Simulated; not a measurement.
# Ta2P: which structure is lowest, part 2 of 3

Aim: relax 2 candidate structures of Ta2P by the same steps and rank them by energy.

DFT PBE, scalar-relativistic, plane waves, PAW.

### 4 Relaxing cell and atoms (candidate A)

The input, input.yaml:

```yaml
crystal:
  lattice:
    - [4.6936854504, 0.0, 0.0]
    - [-2.3468427252, 4.0648508374, 0.0]
    - [0.0, 0.0, 2.7448926812]
  atoms:
    - { symbol: Ta, position: [0.3333333333, 0.6666666667, 0.5] }
    - { symbol: Ta, position: [0.6666666667, 0.3333333333, 0.5] }
    - { symbol: P, position: [0.0, 0.0, 0.0] }
basis:
  ecutwfc: 420
kpoints:
  mp_grid: { grid: [12, 12, 16] }
hamiltonian:
  xc: pbe
scf:
  occupations: { method: gaussian, width: 0.1 }
output:
  forces: true
  stress: true
  eigenvalues: true
relax:
  adjacent_minimum: "off"
  f_tol: 0.01
  max_steps: 80
  cell: { stress_tol: 0.05 }
```

On the command line:

```console
$ dft run input.yaml --threads 1 --pin off --max-ram 2560MiB --backend cpu --events-out ev --progress --plain --runs-dir out
```

The log of the run (excerpt; [...] marks lines left out):

```text
Warning: RAYON_NUM_THREADS=1 ignored (pool sized by the plan → 1); use --threads N
[...]
Pseudopotentials: kind: paw
Pseudopotential: Ta, paw, valence charge 13, recommended cutoff 420 eV (normal), Ta.paw
Pseudopotential: P, paw, valence charge 5, recommended cutoff 420 eV (normal), P.paw
Functional definition: PBE
[...]
Crystal: 3 atoms, lattice volume = 52.370 Å³
[...]
  F+E_penalty+E_count = -20618.26845279 eV   max|allowed force component| = 7.401e-17 eV/Å   (the final SCF, on the basis selected at the relaxed cell)
  cell:  # Å, volume = 52.4407 Å³
    - [4.684539963963273, 0.0, 0.0]
    - [-2.3422699819816364, 4.0569306138356325, 0.0]
    - [0.0, 0.0, 2.759333748207381]
  atoms:
    - { symbol: Ta, position: [0.3333333333333333, 0.6666666666666666, 0.49999999999999994] }
    - { symbol: Ta, position: [0.6666666666666666, 0.3333333333333333, 0.49999999999999994] }
    - { symbol: P, position: [2.3253863777301108e-35, -5.922511124708408e-36, 0.0] }
```

Run time: 43 s. Hardware: 1 thread of Arm Neoverse V1, shared host; peak memory 0.43 GiB.

Step by step:

| step | E - E(step 1) (eV/cell) | largest force component (eV/Å) | pressure (GPa) | volume (Å³) |
| --- | --- | --- | --- | --- |
| 1 | 0.0000 | 0.0000 | 0.14 | 52.37 |
| 2 | -0.0007 | 0.0000 | 0.03 | 52.42 |
| 3 | -0.0015 | 0.0000 | -0.04 | 52.44 |
| 4 | -0.0015 | 0.0000 | -0.04 | 52.44 |

Step 1 is the start. Step 4 repeats the geometry before it on a plane-wave basis chosen anew for that cell, so its energy need not be comparable with the rows above.

|  | before | after | change |
| --- | --- | --- | --- |
| a (Å) | 4.694 | 4.685 | -0.2 % |
| b (Å) | 4.694 | 4.685 | -0.2 % |
| c (Å) | 2.745 | 2.759 | +0.5 % |
| volume (Å³/atom) | 17.46 | 17.48 | +0.1 % |
| shortest distance (Å) | 2.710 | 2.705 | -0.2 % |
| space group (0.01 Å) | P6/mmm | P6/mmm | same |

The run keeps the 24 symmetry operations of the start, so it could not have lowered the symmetry.

### 5 Candidate B: fluorite type (Fm-3m, No. 225)

Symmetry: Fm-3m, No. 225, cubic system. Conventional cell: a = 5.829 Å, b = 5.829 Å, c = 5.829 Å, α = 90.00°, β = 90.00°, γ = 90.00°. Ta (site symmetry -43m) is surrounded by 4 P at 2.52 Å. P (site symmetry m-3m) has 8 Ta at 2.52 Å as nearest neighbours.

```cif
data_structure
_symmetry_space_group_name_H-M 'Fm-3m'
_symmetry_Int_Tables_number 225
_cell_length_a 5.8293
_cell_length_b 5.8293
_cell_length_c 5.8293
_cell_angle_alpha 90.000
_cell_angle_beta 90.000
_cell_angle_gamma 90.000
_cell_volume 198.09
loop_
_atom_site_label
_atom_site_type_symbol
_atom_site_symmetry_multiplicity
_atom_site_Wyckoff_symbol
_atom_site_fract_x
_atom_site_fract_y
_atom_site_fract_z
_atom_site_occupancy
Ta1 Ta 8 c 0.25000 0.75000 0.75000 1
P1 P 4 a 0.00000 0.00000 0.00000 1
```

### 6 Probe: one point at the start (candidate B)

The input, input.yaml:

```yaml
crystal:
  lattice:
    - [0.0, 2.9146697286, 2.9146697286]
    - [2.9146697286, 0.0, 2.9146697286]
    - [2.9146697286, 2.9146697286, 0.0]
  atoms:
    - { symbol: Ta, position: [0.25, 0.25, 0.25] }
    - { symbol: Ta, position: [0.75, 0.75, 0.75] }
    - { symbol: P, position: [0.0, 0.0, 0.0] }
basis:
  ecutwfc: 420
kpoints:
  mp_grid: { grid: [6, 6, 6] }
hamiltonian:
  xc: pbe
scf:
  occupations: { method: gaussian, width: 0.1 }
  lower_state_search: "off"
output:
  forces: true
  stress: true
  eigenvalues: true
```

On the command line:

```console
$ dft run input.yaml --threads 1 --pin off --max-ram 2560MiB --backend cpu --events-out ev --progress --plain --runs-dir out
```

The log of the run (excerpt; [...] marks lines left out):

```text
[...]
SCF converged after 6 iterations
Free energy (F): -20620.356455 eV
[...]
E sigma→0 (E₀):  -20620.348226 eV
Entropy (-TS):   -0.016459 eV (-5.486 meV/atom)
Fermi energy:    17.638786 eV
[...]
--- Forces (eV/Å), atoms counted from 1 ---
  atom   1  Ta    -0.00000000    -0.00000000    -0.00000000
  atom   2  Ta     0.00000000     0.00000000     0.00000000
  atom   3  P     -0.00000000    -0.00000000    -0.00000000
[...]
--- Stress (GPa, compression-positive) ---
       12.427580       0.000000       0.000000
        0.000000      12.427580       0.000000
        0.000000       0.000000      12.427580
  P = ⅓ Tr σ = 12.4276 GPa (124.276 kbar)
--- Band table (eV; the first three rows and the last of 16) ---
  k-point 0: bands = ["-50.3361", "-50.2123", "-17.1570", "-17.1570", "-17.1570", "-16.6219", "-16.6219", "-16.6219", "4.0292", "11.3471", "11.3471", "11.3471", "14.0585", "14.0585", "17.1428", "20.8342", "20.8342", "20.8342", "22.7804", "22.7804"]
[...]
```

Wall time 1.1 s (1 thread of Arm Neoverse V1, shared host); peak memory 0.29 GiB.

The probe gives pressure 12.4 GPa, largest force 0.00 eV/Å, gap on this mesh none (metal). With stress or forces this large, a rough relaxation on a coarse mesh goes ahead of the careful one.

### 7 Coarse relaxation (candidate B)

Changes to input.yaml since step 6:

```diff
@@ -22 +22,6 @@
   eigenvalues: true
+relax:
+  adjacent_minimum: "off"
+  f_tol: 0.04
+  max_steps: 70
+  cell: { stress_tol: 0.4 }
```

On the command line:

```console
$ dft run input.yaml --threads 1 --pin off --max-ram 2560MiB --backend cpu --events-out ev --progress --plain --runs-dir out
```

The log of the run:

```text
Warning: RAYON_NUM_THREADS=1 ignored (pool sized by the plan → 1); use --threads N
[... 9 set-up lines as earlier in the session ...]
Crystal: 3 atoms, lattice volume = 49.522 Å³
Basis set: ecut = 420 eV, 941 PW (Γ), exchange–correlation on 60×60×60 points (8 copies of the dense FFT grid, shifted against one another)
Bands: 20, of which v1, the nominal top of the filled ones, is band 16 counted from 1 (15 counted from 0)
Symmetry: 48 space group operations
Space group: Fm-3m (ITA 225), of the structure as read, at distance tolerance 3.7e-5 Å
k-points: 16 of 216
[... 8 set-up lines as earlier in the session ...]
SCF iter   1: F=—  HF=-20620.359180 eV  |F-HF|=—  |Δ(HF+E_count)|=         —  Δρ=5.07e-3  dr2=1.27e-2  ethr=1.77e-3  ⟨swp⟩=5.6  Hψ=1572  notcnv=0
preconditioner: auto → Kerker (q_TF=auto, 2.523 Å⁻¹)  [metal: Δε(μ)=0.021 eV  Ē_g=6.403 eV  σ=0.100 eV  W_gap=0.12  n_scr=14 (ndim 8)  ℏωp=20.4 eV  f_vac=0.000  D(μ)=3.17/eV (n_scr^D=26)]
SCF iter   2: F=—  HF=-20620.356940 eV  |F-HF|=—  |Δ(HF+E_count)|=   2.24e-3  Δρ=2.80e-3  dr2=3.53e-3  ethr=4.10e-5  ⟨swp⟩=1.6  Hψ=467  notcnv=0
SCF iter   3: F=—  HF=-20620.356487 eV  |F-HF|=—  |Δ(HF+E_count)|=   4.52e-4  Δρ=6.39e-4  dr2=2.78e-4  ethr=1.14e-5  ⟨swp⟩=2.0  Hψ=396  notcnv=0
SCF iter   4: F=—  HF=-20620.356452 eV  |F-HF|=—  |Δ(HF+E_count)|=   3.53e-5  Δρ=1.71e-4  dr2=2.30e-5  ethr=8.97e-7  ⟨swp⟩=1.9  Hψ=365  notcnv=0
SCF iter   5: F=—  HF=-20620.356455 eV  |F-HF|=—  |Δ(HF+E_count)|=   3.23e-6  Δρ=2.52e-5  dr2=2.92e-7  ethr=7.43e-8  ⟨swp⟩=2.0  Hψ=414  notcnv=0
SCF iter   6: F=-20620.356455 eV  HF=-20620.356455 eV  |F-HF|=9.57e-10  |Δ(HF+E_count)|=   3.70e-8  Δρ=3.49e-6  dr2=2.97e-9  ethr=3.23e-10  ⟨swp⟩=7.2  Hψ=1437  notcnv=0
SCF 1 converged in 6 iterations: F = -20620.356455 eV  dr2 = 2.97e-9
relax step   1: F+E_penalty+E_count = -20620.35645526 eV  Δ(F+E_penalty+E_count) = +0.000e0 eV  max|allowed force component| = 4.626e-18 eV/Å  Δτ_max = 0.0000 Å  P = +12.428 GPa  Ω = 49.522 Å³  (6 SCF iters, dr2 threshold 1.00e-7 eV, accepted)
Crystal: 3 atoms, lattice volume = 54.690 Å³
Basis set: ecut = 420 eV, 1067 PW (Γ), exchange–correlation on 60×60×60 points (8 copies of the dense FFT grid, shifted against one another)
[... 2 set-up lines as earlier in the session ...]
iter 1 solved again at ethr=7.42e-5 eV; its pass at ethr=3.10e-3 eV (dr2=2.30e-2 eV) is discarded
SCF iter   1: F=—  HF=-20620.414964 eV  |F-HF|=—  |Δ(HF+E_count)|=         —  Δρ=4.94e-3  dr2=2.28e-2  ethr=7.42e-5  ⟨swp⟩=1.8  Hψ=2012  notcnv=0
preconditioner: auto → Kerker (q_TF=auto, 2.482 Å⁻¹)  [metal: Δε(μ)=0.188 eV  Ē_g=5.925 eV  σ=0.100 eV  W_gap=0.50  n_scr=14 (ndim 8)  ℏωp=19.4 eV  f_vac=0.000  D(μ)=3.53/eV (n_scr^D=26)]
SCF iter   2: F=—  HF=-20620.411869 eV  |F-HF|=—  |Δ(HF+E_count)|=   3.09e-3  Δρ=3.22e-3  dr2=1.06e-2  ethr=7.35e-5  ⟨swp⟩=1.0  Hψ=320  notcnv=0
preconditioner: auto → none  [insulator: Δε(μ)=0.189 eV  Ē_g=5.929 eV  σ=0.100 eV  W_gap=0.51  n_scr=14 (ndim 8)  ℏωp=19.4 eV  f_vac=0.000  D(μ)=3.57/eV (n_scr^D=26)  ε∞_Penn≈11.8]
SCF iter   3: F=—  HF=-20620.408628 eV  |F-HF|=—  |Δ(HF+E_count)|=   3.24e-3  Δρ=3.67e-4  dr2=1.19e-4  ethr=3.42e-5  ⟨swp⟩=2.0  Hψ=419  notcnv=0
SCF iter   4: F=—  HF=-20620.408628 eV  |F-HF|=—  |Δ(HF+E_count)|=   2.28e-7  Δρ=2.17e-4  dr2=5.31e-5  ethr=3.84e-7  ⟨swp⟩=2.4  Hψ=513  notcnv=0
SCF iter   5: F=—  HF=-20620.408612 eV  |F-HF|=—  |Δ(HF+E_count)|=   1.58e-5  Δρ=3.17e-5  dr2=4.86e-7  ethr=1.71e-7  ⟨swp⟩=2.0  Hψ=431  notcnv=0
SCF iter   6: F=-20620.408612 eV  HF=-20620.408612 eV  |F-HF|=1.86e-9  |Δ(HF+E_count)|=   1.10e-7  Δρ=5.14e-6  dr2=1.41e-8  ethr=9.68e-10  ⟨swp⟩=6.1  Hψ=1456  notcnv=0
SCF 2 converged in 6 iterations: F = -20620.408612 eV  dr2 = 1.41e-8
relax step   2: F+E_penalty+E_count = -20620.40861208 eV  Δ(F+E_penalty+E_count) = -5.216e-2 eV  max|allowed force component| = 3.778e-17 eV/Å  Δτ_max = 0.0000 Å  P = -7.353 GPa  Ω = 54.690 Å³  energy of the carried Pulay correction = -1.667e-3 eV  (6 SCF iters, dr2 threshold 3.00e-7 eV, accepted)
Crystal: 3 atoms, lattice volume = 52.648 Å³
Basis set: ecut = 420 eV, 965 PW (Γ), exchange–correlation on 60×60×60 points (8 copies of the dense FFT grid, shifted against one another)
iter 1 solved again at ethr=8.09e-6 eV; its pass at ethr=3.10e-3 eV (dr2=2.51e-3 eV) is discarded
SCF iter   1: F=—  HF=-20620.463209 eV  |F-HF|=—  |Δ(HF+E_count)|=         —  Δρ=1.76e-3  dr2=2.63e-3  ethr=8.09e-6  ⟨swp⟩=1.8  Hψ=1927  notcnv=0
preconditioner: auto → none  [insulator: Δε(μ)=0.170 eV  Ē_g=6.113 eV  σ=0.100 eV  W_gap=0.52  n_scr=14 (ndim 8)  ℏωp=19.8 eV  f_vac=0.000  D(μ)=3.39/eV (n_scr^D=26)  ε∞_Penn≈11.5]
SCF iter   2: F=—  HF=-20620.462469 eV  |F-HF|=—  |Δ(HF+E_count)|=   7.40e-4  Δρ=6.80e-4  dr2=2.24e-4  ethr=8.09e-6  ⟨swp⟩=2.0  Hψ=416  notcnv=0
SCF iter   3: F=—  HF=-20620.462457 eV  |F-HF|=—  |Δ(HF+E_count)|=   1.20e-5  Δρ=1.79e-4  dr2=1.22e-5  ethr=7.21e-7  ⟨swp⟩=2.0  Hψ=414  notcnv=0
SCF iter   4: F=—  HF=-20620.462459 eV  |F-HF|=—  |Δ(HF+E_count)|=   2.19e-6  Δρ=5.08e-5  dr2=9.06e-7  ethr=3.95e-8  ⟨swp⟩=2.0  Hψ=437  notcnv=0
iter 5 did not close the SCF: its close was put off for the readings that it lacked (scf_convergence_deferred on its scf_iter line)
SCF iter   5: F=-20620.462460 eV  HF=-20620.462460 eV  |F-HF|=1.80e-9  |Δ(HF+E_count)|=   2.47e-7  Δρ=6.12e-6  dr2=1.46e-8  ethr=2.92e-9  ⟨swp⟩=2.0  Hψ=429  notcnv=0
SCF iter   6: F=-20620.462460 eV  HF=-20620.462460 eV  |F-HF|=3.64e-11  |Δ(HF+E_count)|=   4.79e-9  Δρ=6.57e-7  dr2=9.70e-11  ethr=4.70e-11  ⟨swp⟩=1.9  Hψ=933  notcnv=0
SCF 3 converged in 6 iterations: F = -20620.462460 eV  dr2 = 9.70e-11
relax step   3: F+E_penalty+E_count = -20620.46245962 eV  Δ(F+E_penalty+E_count) = -5.385e-2 eV  max|allowed force component| = 4.549e-17 eV/Å  Δτ_max = 0.0000 Å  P = -0.761 GPa  Ω = 52.648 Å³  energy of the carried Pulay correction = -1.028e-3 eV  (6 SCF iters, dr2 threshold 3.00e-7 eV, accepted)
Crystal: 3 atoms, lattice volume = 52.422 Å³
iter 1 solved again at ethr=1.50e-7 eV; its pass at ethr=3.10e-3 eV (dr2=4.64e-5 eV) is discarded
SCF iter   1: F=—  HF=-20620.463045 eV  |F-HF|=—  |Δ(HF+E_count)|=         —  Δρ=2.10e-4  dr2=3.81e-5  ethr=1.50e-7  ⟨swp⟩=3.4  Hψ=2031  notcnv=0
preconditioner: auto → none  [insulator: Δε(μ)=0.167 eV  Ē_g=6.130 eV  σ=0.100 eV  W_gap=0.51  n_scr=14 (ndim 8)  ℏωp=19.9 eV  f_vac=0.000  D(μ)=3.35/eV (n_scr^D=26)  ε∞_Penn≈11.5]
SCF iter   2: F=—  HF=-20620.463030 eV  |F-HF|=—  |Δ(HF+E_count)|=   1.52e-5  Δρ=8.12e-5  dr2=3.27e-6  ethr=1.23e-7  ⟨swp⟩=2.0  Hψ=417  notcnv=0
iter 3 did not close the SCF: its close was put off for the readings that it lacked (scf_convergence_deferred on its scf_iter line)
SCF iter   3: F=-20620.463030 eV  HF=-20620.463030 eV  |F-HF|=3.41e-8  |Δ(HF+E_count)|=   1.75e-7  Δρ=2.18e-5  dr2=1.92e-7  ethr=1.05e-8  ⟨swp⟩=2.0  Hψ=417  notcnv=0
iter 4 did not close the SCF: its close was put off for the readings that it lacked (scf_convergence_deferred on its scf_iter line)
SCF iter   4: F=-20620.463030 eV  HF=-20620.463030 eV  |F-HF|=1.81e-9  |Δ(HF+E_count)|=   2.33e-8  Δρ=6.30e-6  dr2=1.23e-8  ethr=6.19e-10  ⟨swp⟩=2.1  Hψ=444  notcnv=0
iter 5 did not close the SCF: its close was put off for the readings that it lacked (scf_convergence_deferred on its scf_iter line)
SCF iter   5: F=-20620.463030 eV  HF=-20620.463030 eV  |F-HF|=2.55e-11  |Δ(HF+E_count)|=   4.73e-9  Δρ=7.05e-7  dr2=1.93e-10  ethr=3.98e-11  ⟨swp⟩=2.0  Hψ=425  notcnv=0
SCF iter   6: F=-20620.463030 eV  HF=-20620.463030 eV  |F-HF|=0.00e0  |Δ(HF+E_count)|=  8.37e-11  Δρ=7.92e-8  dr2=1.71e-12  ethr=1.00e-12  ⟨swp⟩=1.0  Hψ=890  notcnv=0
SCF 4 converged in 6 iterations: F = -20620.463030 eV  dr2 = 1.71e-12
relax step   4: F+E_penalty+E_count = -20620.46302998 eV  Δ(F+E_penalty+E_count) = -5.704e-4 eV  max|allowed force component| = 3.932e-17 eV/Å  Δτ_max = 0.0000 Å  P = +0.058 GPa  Ω = 52.422 Å³  energy of the carried Pulay correction = -9.559e-4 eV  (6 SCF iters, dr2 threshold 3.00e-7 eV, accepted)
[... 1 set-up line as earlier in the session ...]
iter 1 solved again at ethr=4.02e-8 eV; its pass at ethr=3.10e-3 eV (dr2=1.25e-5 eV) is discarded
SCF iter   1: F=—  HF=-20620.464117 eV  |F-HF|=—  |Δ(HF+E_count)|=         —  Δρ=3.19e-4  dr2=1.69e-6  ethr=4.02e-8  ⟨swp⟩=3.9  Hψ=2545  notcnv=0
SCF iter   2: F=—  HF=-20620.464238 eV  |F-HF|=—  |Δ(HF+E_count)|=   1.20e-4  Δρ=1.59e-4  dr2=4.02e-7  ethr=5.46e-9  ⟨swp⟩=1.0  Hψ=320  notcnv=0
SCF iter   3: F=—  HF=-20620.464279 eV  |F-HF|=—  |Δ(HF+E_count)|=   4.18e-5  Δρ=3.33e-6  dr2=2.14e-9  ethr=1.30e-9  ⟨swp⟩=2.1  Hψ=540  notcnv=0
iter 4 did not close the SCF: its close was put off for the readings that it lacked (scf_convergence_deferred on its scf_iter line)
SCF iter   4: F=-20620.464279 eV  HF=-20620.464279 eV  |F-HF|=3.71e-10  |Δ(HF+E_count)|=   1.21e-8  Δρ=9.52e-7  dr2=3.23e-10  ethr=6.90e-12  ⟨swp⟩=2.0  Hψ=438  notcnv=0
iter 5 did not close the SCF: its close was put off for the readings that it lacked (scf_convergence_deferred on its scf_iter line)
SCF iter   5: F=-20620.464279 eV  HF=-20620.464279 eV  |F-HF|=6.91e-11  |Δ(HF+E_count)|=  4.55e-10  Δρ=3.18e-7  dr2=2.75e-11  ethr=1.04e-12  ⟨swp⟩=2.1  Hψ=433  notcnv=0
SCF iter   6: F=-20620.464279 eV  HF=-20620.464279 eV  |F-HF|=7.28e-12  |Δ(HF+E_count)|=  7.28e-11  Δρ=8.55e-8  dr2=2.15e-12  ethr=1.00e-12  ⟨swp⟩=2.0  Hψ=812  notcnv=0
SCF 5 converged in 6 iterations: F = -20620.464279 eV  dr2 = 2.15e-12
relax step   5: F+E_penalty+E_count = -20620.46427941 eV  Δ(F+E_penalty+E_count) = -1.249e-3 eV  max|allowed force component| = 3.547e-17 eV/Å  Δτ_max = 0.0000 Å  P = +0.088 GPa  Ω = 52.422 Å³  stress off target by 8.85e-2 GPa  SCF on the basis re-selected at this cell (its energy is not comparable with the rows above)  (6 SCF iters)
basis re-selected at this cell: Δ(F+E_penalty+E_count) = -1.249e-3 eV, ΔP = +0.030 GPa vs the last step (what re-selecting the basis moved, of the pressure what is left beyond the Pulay correction that the steps carried, after the strain that the cell walked since its last selection, with what the two solves' SCF thresholds leave and, on support functions, any second-order correction that the steps lacked; it is no measure of the basis error at this ecutwfc). This SCF's stress stands 8.85e-2 GPa from its target on what of the cell is left free (relax.cell.stress_tol is 4.00e-1 GPa) and its largest allowed force component is 3.55e-17 eV/Å (relax.f_tol is 4.00e-2 eV/Å): within both
SCF converged after 6 iterations
Free energy (F): -20620.464279 eV
Harris-Foulkes:  -20620.464279 eV  (|F-HF|=7.28e-12)
Internal energy: -20620.447530 eV  (E = F + TS)
E sigma→0 (E₀):  -20620.455905 eV
Entropy (-TS):   -0.016749 eV (-5.583 meV/atom)
Fermi energy:    16.524147 eV
--- Per-component energies (eV) ---
  E_band       = -244.473611
  E_kinetic    = 808.685748
  E_local      = -1414.642842  (includes V_loc(G=0)·N_el)
  E_nonlocal   = 62.766215
  E_hartree    = 502.287606
  E_xc         = -500.451266
  E_vxc        = -471.634081  (∫ρ·V_xc dr)
  E_paw        = -17363.072315  (= ΣΔE_a)
  E_vpaw       = -234.224182  (= ΣTr[D̂ρ^β])
  E_aug_tail   = 0.000330  (compensation charges beyond the density's cutoff)
  E_ewald      = -2716.021007
  E_smearing   = -0.016749  (= −TS)
  E_closure    = 0.000000  (closes the sum)
  Σ components = -20620.464279   (vs F -20620.464279, Δ=0.00e0)
--- Forces (eV/Å), atoms counted from 1 ---
  atom   1  Ta    -0.00000000    -0.00000000     0.00000000
  atom   2  Ta     0.00000000     0.00000000     0.00000000
  atom   3  P     -0.00000000     0.00000000    -0.00000000
  max |Σ_I F_I| component: 1.39e-17 eV/Å
--- Stress (GPa, compression-positive) ---
        0.088497       0.000000       0.000000
        0.000000       0.088497       0.000000
        0.000000       0.000000       0.088497
  P = ⅓ Tr σ = 0.0885 GPa (0.885 kbar)
--- Band table (eV; the first three rows and the last of 16) ---
  k-point 0: bands = ["-51.5607", "-51.4649", "-18.3058", "-18.3058", "-18.3058", "-17.8600", "-17.8600", "-17.8600", "3.2418", "10.5769", "10.5769", "10.5769", "13.2231", "13.2231", "15.8611", "19.5270", "19.5270", "19.5270", "21.3441", "21.3441"]
  k-point 1: bands = ["-51.5542", "-51.4713", "-18.2847", "-18.2787", "-18.2787", "-17.9011", "-17.8927", "-17.8927", "3.5244", "10.3031", "10.7897", "10.7897", "13.5222", "13.5222", "16.8987", "18.1027", "18.6758", "18.6758", "20.2655", "20.2655"]
  k-point 2: bands = ["-51.5365", "-51.4886", "-18.2223", "-18.2026", "-18.2026", "-18.0030", "-17.9798", "-17.9798", "4.1435", "10.0255", "11.2892", "11.2892", "14.3778", "14.3778", "16.3550", "17.3224", "17.3224", "17.4051", "18.2708", "18.2708"]
  k-point 15: bands = ["-51.5202", "-51.5043", "-18.4570", "-18.4076", "-18.2450", "-17.9539", "-17.7902", "-17.7628", "4.7999", "9.7156", "11.2242", "12.4748", "13.3739", "14.5365", "14.7570", "16.8852", "17.3778", "17.3935", "17.6862", "19.5311"]
--- Relaxed structure (4 steps of the walk, 4 accepted, 1 SCFs on fresh bases) ---
  F+E_penalty+E_count = -20620.46427941 eV   max|allowed force component| = 3.547e-17 eV/Å   (the final SCF, on the basis selected at the relaxed cell)
  cell:  # Å, volume = 52.4218 Å³
    - [-5.095372032895591e-34, 2.9704844497961056, 2.9704844497961056]
    - [2.970484449796106, -1.8343339318424127e-33, 2.9704844497961056]
    - [2.970484449796106, 2.9704844497961056, -2.496732296118839e-33]
  atoms:
    - { symbol: Ta, position: [0.24999999999999992, 0.24999999999999997, 0.24999999999999994] }
    - { symbol: Ta, position: [0.7499999999999998, 0.75, 0.7500000000000001] }
    - { symbol: P, position: [2.645714512710949e-33, -4.26092235606816e-33, -1.3265524058804855e-33] }
```

Wall time 5.9 s (1 thread of Arm Neoverse V1, shared host); peak memory 0.31 GiB.

Relaxation path:

| step | E - E(step 1) (eV/cell) | largest force component (eV/Å) | pressure (GPa) | volume (Å³) |
| --- | --- | --- | --- | --- |
| 1 | 0.0000 | 0.0000 | 12.43 | 49.52 |
| 2 | -0.0522 | 0.0000 | -7.35 | 54.69 |
| 3 | -0.1060 | 0.0000 | -0.76 | 52.65 |
| 4 | -0.1066 | 0.0000 | 0.06 | 52.42 |
| 5 | -0.1078 | 0.0000 | 0.09 | 52.42 |

Step 1 is the start. Step 5 repeats the geometry before it on a plane-wave basis chosen anew for that cell, so its energy need not be comparable with the rows above.

Lengths and angles in the start's conventional setting:

|  | before | after | change |
| --- | --- | --- | --- |
| a (Å) | 5.829 | 5.941 | +1.9 % |
| b (Å) | 5.829 | 5.941 | +1.9 % |
| c (Å) | 5.829 | 5.941 | +1.9 % |
| volume (Å³/atom) | 16.51 | 17.47 | +5.9 % |
| shortest distance (Å) | 2.524 | 2.573 | +1.9 % |
| space group (0.01 Å) | Fm-3m | Fm-3m | same |

Forces and stress were held to the start's 48 operations: a distortion of lower symmetry was not tested.

### 8 The relaxation (candidate B)

The input, input.yaml:

```yaml
crystal:
  lattice:
    - [0.0, 2.9704844498, 2.9704844498]
    - [2.9704844498, 0.0, 2.9704844498]
    - [2.9704844498, 2.9704844498, 0.0]
  atoms:
    - { symbol: Ta, position: [0.25, 0.25, 0.25] }
    - { symbol: Ta, position: [0.75, 0.75, 0.75] }
    - { symbol: P, position: [0.0, 0.0, 0.0] }
basis:
  ecutwfc: 420
kpoints:
  mp_grid: { grid: [14, 14, 14] }
hamiltonian:
  xc: pbe
scf:
  occupations: { method: gaussian, width: 0.1 }
output:
  forces: true
  stress: true
  eigenvalues: true
relax:
  adjacent_minimum: "off"
  f_tol: 0.01
  max_steps: 80
  cell: { stress_tol: 0.05 }
```

On the command line:

```console
$ dft run input.yaml --threads 1 --pin off --max-ram 2560MiB --backend cpu --events-out ev --progress --plain --runs-dir out
```

The log of the run (excerpt; [...] marks lines left out):

```text
Warning: RAYON_NUM_THREADS=1 ignored (pool sized by the plan → 1); use --threads N
[...]
[... 4 set-up lines as earlier in the session ...]
[...]
Crystal: 3 atoms, lattice volume = 52.422 Å³
[...]
--- Relaxed structure (1 steps of the walk, 1 accepted, 1 SCFs on fresh bases) ---
  F+E_penalty+E_count = -20620.48158556 eV   max|allowed force component| = 3.855e-18 eV/Å   (the final SCF, on the basis selected at the relaxed cell)
  cell:  # Å, volume = 52.4218 Å³
    - [0.0, 2.9704844498, 2.9704844498]
    - [2.9704844498, 0.0, 2.9704844498]
    - [2.9704844498, 2.9704844498, 0.0]
  atoms:
    - { symbol: Ta, position: [0.25, 0.25, 0.25] }
    - { symbol: Ta, position: [0.7499999999999999, 0.7499999999999999, 0.7499999999999999] }
    - { symbol: P, position: [0.0, 0.0, 0.0] }
```

It took 14 s on 1 thread of Arm Neoverse V1, shared host; peak memory 0.39 GiB.

Relaxation path:

```csv
step,energy from step 1 (eV/cell),largest force component (eV/Å),pressure (GPa),volume (Å³)
1,0.0000,0.0000,0.03,52.42
2,0.0000,0.0000,0.03,52.42
```

Step 1 is the start. Step 2 repeats the geometry before it on a plane-wave basis chosen anew for that cell, so its energy need not be comparable with the rows above.

Lengths and angles in the start's conventional setting:

|  | before | after | change |
| --- | --- | --- | --- |
| a (Å) | 5.941 | 5.941 | 0.0 % |
| b (Å) | 5.941 | 5.941 | 0.0 % |
| c (Å) | 5.941 | 5.941 | 0.0 % |
| volume (Å³/atom) | 17.47 | 17.47 | 0.0 % |
| shortest distance (Å) | 2.573 | 2.573 | 0.0 % |
| space group (0.01 Å) | Fm-3m | Fm-3m | same |

The run keeps the 48 symmetry operations of the start, so it could not have lowered the symmetry.

(Continued in part 3 of 3.)
